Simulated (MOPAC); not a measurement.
# C2H6GeN (SMILES C=C[N][GeH3]): PM3 (COSMO acetone), part 2 of 2

MOPAC 23.2.5. Earlier steps stand in the parts before.

### Step 3. The singlet cation, same level

File mol.xyz:

```xyz
10
C2H6GeN optimise
C     -0.594420     2.100650     0.054850
C      0.141600     0.943770     0.134090
N     -0.385260    -0.222080    -0.124140
Ge     0.269110    -1.883790    -0.119700
H     -1.631740     2.062240    -0.226000
H     -0.156860     3.058230     0.269250
H      1.193640     1.035670     0.425810
H      0.036050    -2.403740    -1.501340
H     -0.592010    -2.644670     0.834270
H      1.719900    -2.046280     0.252900
```

File input.mop:

```
PM3 EPS=20.5 GNORM=0.05 EF CYCLES=200 CHARGE=1 ITRY=50 SHIFT=5 AUX(PRECISION=6) THREADS=1
C2H6GeN optimise

C    0.000000  1    0.000000  1    0.000000  1     0   0   0
C    1.373454  1    0.000000  1    0.000000  1     1   0   0
N    1.305171  1  121.645572  1    0.000000  1     2   1   0
Ge   1.785917  1  133.057452  1  179.914602  1     3   2   1
H    1.075353  1  120.126980  1  359.969333  1     1   2   3
H    1.074423  1  121.396560  1  179.938935  1     1   2   3
H    1.095598  1  117.341435  1  180.116581  1     2   1   3
H    1.494521  1  105.323657  1  237.734259  1     4   3   2
H    1.493494  1  105.328714  1  122.726372  1     4   3   2
H    1.506660  1  116.986494  1    0.187699  1     4   3   2
```

The run is started by

```console
$ obabel mol.xyz -omopin -xk "PM3 EPS=20.5 GNORM=0.05 EF CYCLES=200 CHARGE=1 ITRY=50 SHIFT=5 AUX(PRECISION=6) THREADS=1" -O input.mop
$ mopac input.mop
```

input.out:

```text
MOPAC v23.2.5
PM3 CALCULATION RESULTS

 *  PM3        - The PM3 Hamiltonian to be used
 *
 *
 *
 *                 CHARGE ON SYSTEM = +1
 *
 *
 *
 *  EPS=20.5   - USE COSMO IMPLICIT SOLVATION MODEL
 *  EF         - USE EF ROUTINE FOR MINIMUM SEARCH
 *  THREADS=1  - MULTI-THREADING NOT USED
 *  CYCLES=    - DO A MAXIMUM OF 200 STEPS
 *  GNORM      - EXIT WHEN GRADIENT NORM DROPS BELOW 0.050
 *  SHIFT      - A DAMPING FACTOR OF    5.00 DEFINED
 *  ITRY=      - DO A MAXIMUM OF    50 ITERATIONS FOR SCF
 *  AUX        - OUTPUT AUXILIARY INFORMATION
PM3 EPS=20.5 GNORM=0.05 EF CYCLES=200 CHARGE=1 ITRY=50 SHIFT=5 AUX(PRECISION=6) THREADS=1
 C2H6GeN optimise

  ATOM    CHEMICAL      BOND LENGTH      BOND ANGLE     TWIST ANGLE
 NUMBER    SYMBOL       (ANGSTROMS)      (DEGREES)       (DEGREES)
   (I)                     NA:I           NB:NA:I       NC:NB:NA:I       NA    NB    NC
     1       C          0.00000000  *    0.0000000  *    0.0000000  *     0     0     0
     2       C          1.37345400  *    0.0000000  *    0.0000000  *     1     0     0
     3       N          1.30517100  *  121.6455720  *    0.0000000  *     2     1     0
     4      Ge          1.78591700  *  133.0574520  *  179.9146020  *     3     2     1
     5       H          1.07535300  *  120.1269800  *   -0.0306670  *     1     2     3
     6       H          1.07442300  *  121.3965600  *  179.9389350  *     1     2     3
     7       H          1.09559800  *  117.3414350  * -179.8834190  *     2     1     3
     8       H          1.49452100  *  105.3236570  * -122.2657410  *     4     3     2
     9       H          1.49349400  *  105.3287140  *  122.7263720  *     4     3     2
    10       H          1.50666000  *  116.9864940  *    0.1876990  *     4     3     2

          CARTESIAN COORDINATES

    NO.       ATOM           X           Y           Z

     1         C          0.0000      0.0000      0.0000
     2         C          1.3735      0.0000      0.0000
     3         N          2.0582      1.1111      0.0000
     4        Ge          3.8088      1.4645      0.0019
     5         H         -0.5397      0.9301      0.0005
     6         H         -0.5597     -0.9171     -0.0010
     7         H          1.8767     -0.9732     -0.0020
     8         H          4.0422      2.2978      1.2204
     9         H          4.0433      2.3049     -1.2101
    10         H          4.7447      0.2837     -0.0003

           Empirical Formula: C2 H6 N Ge  =    10 atoms

      MOLECULAR POINT GROUP   :   Cs

      RHF CALCULATION, NO. OF DOUBLY OCCUPIED LEVELS = 11

          Geometry optimization using EF

          DIAGONAL MATRIX USED AS START HESSIAN

 CYCLE:     1 TIME:   0.008 TIME LEFT:  2.00D  GRAD.:    68.090 HEAT:  208.7569
 CYCLE:     2 TIME:   0.000 TIME LEFT:  2.00D  GRAD.:    52.805 HEAT:  207.6215
 CYCLE:     3 TIME:   0.000 TIME LEFT:  2.00D  GRAD.:    48.874 HEAT:  207.1587
 CYCLE:     4 TIME:   0.000 TIME LEFT:  2.00D  GRAD.:    43.520 HEAT:  206.7896
 CYCLE:     5 TIME:   0.008 TIME LEFT:  2.00D  GRAD.:    35.875 HEAT:  206.5257
 CYCLE:     6 TIME:   0.000 TIME LEFT:  2.00D  GRAD.:    28.207 HEAT:  206.3757
 CYCLE:     7 TIME:   0.000 TIME LEFT:  2.00D  GRAD.:    22.477 HEAT:  206.2116
 CYCLE:     8 TIME:   0.008 TIME LEFT:  2.00D  GRAD.:    18.349 HEAT:  206.0868
 CYCLE:     9 TIME:   0.000 TIME LEFT:  2.00D  GRAD.:    18.856 HEAT:  205.9964
 CYCLE:    10 TIME:   0.000 TIME LEFT:  2.00D  GRAD.:    15.880 HEAT:  205.9572
 CYCLE:    11 TIME:   0.008 TIME LEFT:  2.00D  GRAD.:    13.101 HEAT:  205.9236
 CYCLE:    12 TIME:   0.000 TIME LEFT:  2.00D  GRAD.:    11.026 HEAT:  205.9060
 CYCLE:    13 TIME:   0.000 TIME LEFT:  2.00D  GRAD.:     7.856 HEAT:  205.8203
 CYCLE:    14 TIME:   0.000 TIME LEFT:  2.00D  GRAD.:     7.516 HEAT:  205.7951
 CYCLE:    15 TIME:   0.008 TIME LEFT:  2.00D  GRAD.:     8.252 HEAT:  205.7497
 CYCLE:    16 TIME:   0.000 TIME LEFT:  2.00D  GRAD.:     7.979 HEAT:  205.6809
 CYCLE:    17 TIME:   0.000 TIME LEFT:  2.00D  GRAD.:     7.352 HEAT:  205.6279
 CYCLE:    18 TIME:   0.000 TIME LEFT:  2.00D  GRAD.:     5.849 HEAT:  205.5938
 CYCLE:    19 TIME:   0.008 TIME LEFT:  2.00D  GRAD.:     6.163 HEAT:  205.5197
 CYCLE:    20 TIME:   0.000 TIME LEFT:  2.00D  GRAD.:     5.317 HEAT:  205.5070
 CYCLE:    21 TIME:   0.000 TIME LEFT:  2.00D  GRAD.:     4.362 HEAT:  205.4868
 CYCLE:    22 TIME:   0.008 TIME LEFT:  2.00D  GRAD.:     4.141 HEAT:  205.4827
 CYCLE:    23 TIME:   0.000 TIME LEFT:  2.00D  GRAD.:     4.804 HEAT:  205.4533
 CYCLE:    24 TIME:   0.000 TIME LEFT:  2.00D  GRAD.:     4.580 HEAT:  205.4377
 CYCLE:    25 TIME:   0.008 TIME LEFT:  2.00D  GRAD.:     4.030 HEAT:  205.4357
 CYCLE:    26 TIME:   0.000 TIME LEFT:  2.00D  GRAD.:     4.294 HEAT:  205.4150
 CYCLE:    27 TIME:   0.000 TIME LEFT:  2.00D  GRAD.:     3.825 HEAT:  205.4091
 CYCLE:    28 TIME:   0.008 TIME LEFT:  2.00D  GRAD.:     4.039 HEAT:  205.3575
 CYCLE:    29 TIME:   0.000 TIME LEFT:  2.00D  GRAD.:     3.748 HEAT:  205.3531
 CYCLE:    30 TIME:   0.000 TIME LEFT:  2.00D  GRAD.:     2.622 HEAT:  205.2661
 CYCLE:    31 TIME:   0.008 TIME LEFT:  2.00D  GRAD.:     1.766 HEAT:  205.2744
 CYCLE:    32 TIME:   0.000 TIME LEFT:  2.00D  GRAD.:     1.749 HEAT:  205.2724
 CYCLE:    33 TIME:   0.008 TIME LEFT:  2.00D  GRAD.:     1.412 HEAT:  205.2787
 CYCLE:    34 TIME:   0.008 TIME LEFT:  2.00D  GRAD.:     1.372 HEAT:  205.2448
 CYCLE:    35 TIME:   0.000 TIME LEFT:  2.00D  GRAD.:     0.563 HEAT:  205.2514
 CYCLE:    36 TIME:   0.016 TIME LEFT:  2.00D  GRAD.:     0.552 HEAT:  205.2513
 CYCLE:    37 TIME:   0.008 TIME LEFT:  2.00D  GRAD.:     1.271 HEAT:  205.2487
 CYCLE:    38 TIME:   0.000 TIME LEFT:  2.00D  GRAD.:     0.369 HEAT:  205.2369
 CYCLE:    39 TIME:   0.000 TIME LEFT:  2.00D  GRAD.:     0.290 HEAT:  205.2367
 CYCLE:    40 TIME:   0.008 TIME LEFT:  2.00D  GRAD.:     0.451 HEAT:  205.2389
 CYCLE:    41 TIME:   0.000 TIME LEFT:  2.00D  GRAD.:     0.296 HEAT:  205.2364
 CYCLE:    42 TIME:   0.000 TIME LEFT:  2.00D  GRAD.:     0.251 HEAT:  205.2376
 CYCLE:    43 TIME:   0.000 TIME LEFT:  2.00D  GRAD.:     0.252 HEAT:  205.2350
 CYCLE:    44 TIME:   0.008 TIME LEFT:  2.00D  GRAD.:     0.209 HEAT:  205.2362
 CYCLE:    45 TIME:   0.000 TIME LEFT:  2.00D  GRAD.:     0.211 HEAT:  205.2349
 CYCLE:    46 TIME:   0.000 TIME LEFT:  2.00D  GRAD.:     0.193 HEAT:  205.2348
 CYCLE:    47 TIME:   0.000 TIME LEFT:  2.00D  GRAD.:     0.288 HEAT:  205.2365
 CYCLE:    48 TIME:   0.008 TIME LEFT:  2.00D  GRAD.:     0.167 HEAT:  205.2355
 CYCLE:    49 TIME:   0.000 TIME LEFT:  2.00D  GRAD.:     0.158 HEAT:  205.2343
 CYCLE:    50 TIME:   0.000 TIME LEFT:  2.00D  GRAD.:     0.062 HEAT:  205.2339
 CYCLE:    51 TIME:   0.008 TIME LEFT:  2.00D  GRAD.:     0.105 HEAT:  205.2362
 CYCLE:    52 TIME:   0.000 TIME LEFT:  2.00D  GRAD.:     0.090 HEAT:  205.2352
 CYCLE:    53 TIME:   0.000 TIME LEFT:  2.00D  GRAD.:     0.204 HEAT:  205.2341
 CYCLE:    54 TIME:   0.000 TIME LEFT:  2.00D  GRAD.:     0.107 HEAT:  205.2338
 CYCLE:    55 TIME:   0.008 TIME LEFT:  2.00D  GRAD.:     0.113 HEAT:  205.2361
 CYCLE:    56 TIME:   0.000 TIME LEFT:  2.00D  GRAD.:     0.113 HEAT:  205.2362
 CYCLE:    57 TIME:   0.000 TIME LEFT:  2.00D  GRAD.:     0.359 HEAT:  205.2314
 CYCLE:    58 TIME:   0.000 TIME LEFT:  2.00D  GRAD.:     0.171 HEAT:  205.2347
 CYCLE:    59 TIME:   0.008 TIME LEFT:  2.00D  GRAD.:     0.170 HEAT:  205.2361
 CYCLE:    60 TIME:   0.000 TIME LEFT:  2.00D  GRAD.:     0.166 HEAT:  205.2362
 CYCLE:    61 TIME:   0.008 TIME LEFT:  2.00D  GRAD.:     0.427 HEAT:  205.2336
 CYCLE:    62 TIME:   0.000 TIME LEFT:  2.00D  GRAD.:     0.216 HEAT:  205.2368
 CYCLE:    63 TIME:   0.008 TIME LEFT:  2.00D  GRAD.:     0.243 HEAT:  205.2367
 CYCLE:    64 TIME:   0.000 TIME LEFT:  2.00D  GRAD.:     0.142 HEAT:  205.2360
 CYCLE:    65 TIME:   0.000 TIME LEFT:  2.00D  GRAD.:     0.229 HEAT:  205.2304
 CYCLE:    66 TIME:   0.008 TIME LEFT:  2.00D  GRAD.:     0.157 HEAT:  205.2319
 CYCLE:    67 TIME:   0.000 TIME LEFT:  2.00D  GRAD.:     0.133 HEAT:  205.2298
 CYCLE:    68 TIME:   0.000 TIME LEFT:  2.00D  GRAD.:     0.126 HEAT:  205.2314
 CYCLE:    69 TIME:   0.008 TIME LEFT:  2.00D  GRAD.:     1.878 HEAT:  205.2397
 CYCLE:    70 TIME:   0.000 TIME LEFT:  2.00D  GRAD.:     0.676 HEAT:  205.2428
 CYCLE:    71 TIME:   0.008 TIME LEFT:  2.00D  GRAD.:     0.628 HEAT:  205.2315
 CYCLE:    72 TIME:   0.000 TIME LEFT:  2.00D  GRAD.:     0.174 HEAT:  205.2313
 CYCLE:    73 TIME:   0.000 TIME LEFT:  2.00D  GRAD.:     0.089 HEAT:  205.2293
 CYCLE:    74 TIME:   0.016 TIME LEFT:  2.00D  GRAD.:     0.070 HEAT:  205.2303
 CYCLE:    75 TIME:   0.000 TIME LEFT:  2.00D  GRAD.:     0.032 HEAT:  205.2316

     GRADIENT =  0.03219 IS LESS THAN CUTOFF =  0.05000

 -------------------------------------------------------------------------------
 PM3 EPS=20.5 GNORM=0.05 EF CYCLES=200 CHARGE=1 ITRY=50 SHIFT=5 AUX(PRECISION=6) THREADS=1
 C2H6GeN optimise

     GEOMETRY OPTIMISED USING EIGENVECTOR FOLLOWING (EF).
     SCF FIELD WAS ACHIEVED

                              PM3 CALCULATION

          FINAL HEAT OF FORMATION =        205.23163 KCAL/MOL =     858.68915 KJ/MOL
          VAN DER WAALS AREA      =        126.93 SQUARE ANGSTROMS

          DIELECTRIC ENERGY       =         -2.48323 EV
          COSMO AREA              =        126.93 SQUARE ANGSTROMS
          COSMO VOLUME            =        115.09 CUBIC ANGSTROMS

          GRADIENT NORM           =          0.03219          =       0.01018 PER ATOM
          IONIZATION POTENTIAL    =         11.228406 EV
          HOMO LUMO ENERGIES (EV) =        -11.228 -3.387
          NO. OF FILLED LEVELS    =         11
          MOLECULAR WEIGHT        =        116.6661         POINT GROUP:  Cs

          MOLECULAR DIMENSIONS (Angstroms)

            Atom       Atom       Distance
            H     8    H     6     5.86814
            H     5    H    10     3.63650
            H     9    H     8     2.31420

          SCF CALCULATIONS        =        106

          WALL-CLOCK TIME         =      0.219 SECONDS
          COMPUTATION TIME        =      0.221 SECONDS

  ATOM    CHEMICAL      BOND LENGTH      BOND ANGLE     TWIST ANGLE
 NUMBER    SYMBOL       (ANGSTROMS)      (DEGREES)       (DEGREES)
   (I)                     NA:I           NB:NA:I       NC:NB:NA:I       NA    NB    NC
     1       C         -0.21849848  *   -0.3869699  *   -0.3821813  *     0     0     0
     2       C          1.41260101  *   46.2865869  *   46.6409507  *     1     0     0
     3       N          1.30215408  *  117.9788819  *  -22.6142455  *     2     1     0
     4      Ge          1.85023937  *  123.7748113  * -179.7809935  *     3     2     1
     5       H          1.08974988  *  123.4930600  *    0.4587455  *     1     2     3
     6       H          1.08893651  *  120.3780162  * -179.6214137  *     1     2     3
     7       H          1.10637752  *  119.7179560  * -179.9763127  *     2     1     3
     8       H          1.51461958  *  109.3436420  * -123.0231007  *     4     3     2
     9       H          1.51475443  *  109.2177001  *  120.3808061  *     4     3     2
    10       H          1.51012020  *  113.5533029  *   -1.2430279  *     4     3     2

                             CARTESIAN COORDINATES

   1    C       -0.218498481    -0.386969879    -0.382181262
   2    C        1.194102525    -0.386969879    -0.382181262
   3    N        1.805003027     0.762989181    -0.382181262
   4   Ge        3.645773842     0.949842015    -0.388059971
   5    H       -0.819861673     0.521800816    -0.389457598
   6    H       -0.769176713    -1.326383357    -0.375973923
   7    H        1.742568010    -1.347832341    -0.382578502
   8    H        4.070295045     1.773211852     0.810237287
   9    H        4.064601801     1.722096800    -1.622031881
  10    H        4.385991765    -0.366177302    -0.362888281

           Empirical Formula: C2 H6 N Ge  =    10 atoms

      MOLECULAR POINT GROUP   :   Cs

                  EIGENVALUES
 -35.29672 -26.71947 -19.98268 -18.53476 -16.64367 -15.50838 -14.56095 -14.08880
 -12.68006 -12.05147 -11.22841  -3.38744  -0.86724  -0.16205   0.12740   0.55113
   1.59610   2.49240   2.63791   2.97091   3.64862   4.63928

              NET ATOMIC CHARGES AND DIPOLE CONTRIBUTIONS

  ATOM NO.   TYPE          CHARGE      No. of ELECS.   s-Pop       p-Pop
    1          C           0.512735        3.4873     1.22879     2.25847
    2          C          -0.184539        4.1845     1.22061     2.96393
    3          N          -0.033695        5.0337     1.60660     3.42709
    4         Ge           0.501375        3.4986     0.70235     2.79628
    5          H           0.099218        0.9008     0.90078
    6          H           0.095138        0.9049     0.90486
    7          H           0.152531        0.8475     0.84747
    8          H          -0.034177        1.0342     1.03418
    9          H          -0.033305        1.0333     1.03331
   10          H          -0.075280        1.0753     1.07528
 DIPOLE           X         Y         Z       TOTAL
 POINT-CHG.    -8.424    -3.162    -0.001     8.997
 HYBRID         0.008    -0.916     0.003     0.916
 SUM           -8.416    -4.077     0.003     9.352

          ATOMIC ORBITAL ELECTRON POPULATIONS

     Atom    s        px        py        pz
    1  C   1.22879   0.93509   1.02174   0.30165
    2  C   1.22061   0.96555   0.97845   1.01993
    3  N   1.60660   1.35160   1.36318   0.71231
    4 Ge   0.70235   0.72791   1.02508   1.04329
    5  H   0.90078
    6  H   0.90486
    7  H   0.84747
    8  H   1.03418
    9  H   1.03331
   10  H   1.07528

 *                    *
 * JOB ENDED NORMALLY *
 *                    *

 TOTAL JOB TIME:             0.22 SECONDS

 == MOPAC DONE ==
```

Wall time 0.24 s (1 thread of Intel Xeon 6975P-C (Granite Rapids), shared host).

Step by step:

```csv
step,energy from the first frame kept (eV)
0,0.0000
3,-0.0853
6,-0.1104
9,-0.1214
12,-0.1273
15,-0.1334
18,-0.1404
21,-0.1420
24,-0.1440
27,-0.1474
30,-0.1510
33,-0.1523
36,-0.1521
39,-0.1526
42,-0.1527
45,-0.1527
48,-0.1528
51,-0.1527
54,-0.1527
57,-0.1527
60,-0.1528
63,-0.1527
66,-0.1530
69,-0.1524
72,-0.1530
74,-0.1529
```

After the run. Bond lengths: C1–C2 1.413 Å, C2–N3 1.302 Å, N3–Ge4 1.850 Å, C1–H5 1.090 Å, C1–H6 1.089 Å, C2–H7 1.106 Å, Ge4–H8 1.515 Å, Ge4–H9 1.515 Å, Ge4–H10 1.510 Å. Some angles: C1–C2–N3 118.0°, C2–N3–Ge4 123.8°, C1–C2–H7 119.7°, N3–C2–H7 122.3°, C2–C1–H5 123.5°, C2–C1–H6 120.4°, N3–Ge4–H8 109.3°, N3–Ge4–H9 109.2°, N3–Ge4–H10 113.6°, H5–C1–H6 116.1°.

### Step 4. Outcome

The summary covers parts 1 to 2.

Level: PM3 (COSMO acetone).

```
                                                               quantity           value
                                         doublet C2H6GeN: dipole moment          2.16 D
                            doublet C2H6GeN: HOMO energy (over α and β)        -9.70 eV
                            doublet C2H6GeN: LUMO energy (over α and β)        -0.67 eV
                                     doublet C2H6GeN: heat of formation   53.6 kcal/mol
                                                  doublet C2H6GeN: ⟨S²⟩           0.894
                                            singlet cation: HOMO energy       -11.23 eV
                                            singlet cation: LUMO energy        -3.39 eV
                                          singlet cation: HOMO–LUMO gap         7.84 eV
                                      singlet cation: heat of formation  205.2 kcal/mol
adiabatic ionisation energy (to the singlet cation, no zero-point term)        6.576 eV
```

What this shows: The adiabatic ionisation energy (to the singlet cation, no zero-point term) is 6.58 eV (635 kJ/mol). ⟨S²⟩ (doublet C2H6GeN) is 0.89 where a pure doublet has 0.75: the reference is spin-contaminated. The optimisation (doublet C2H6GeN) took 48 steps and changed the energy by -0.243 eV. The optimisation (singlet cation) took 74 steps and changed the energy by -0.153 eV.
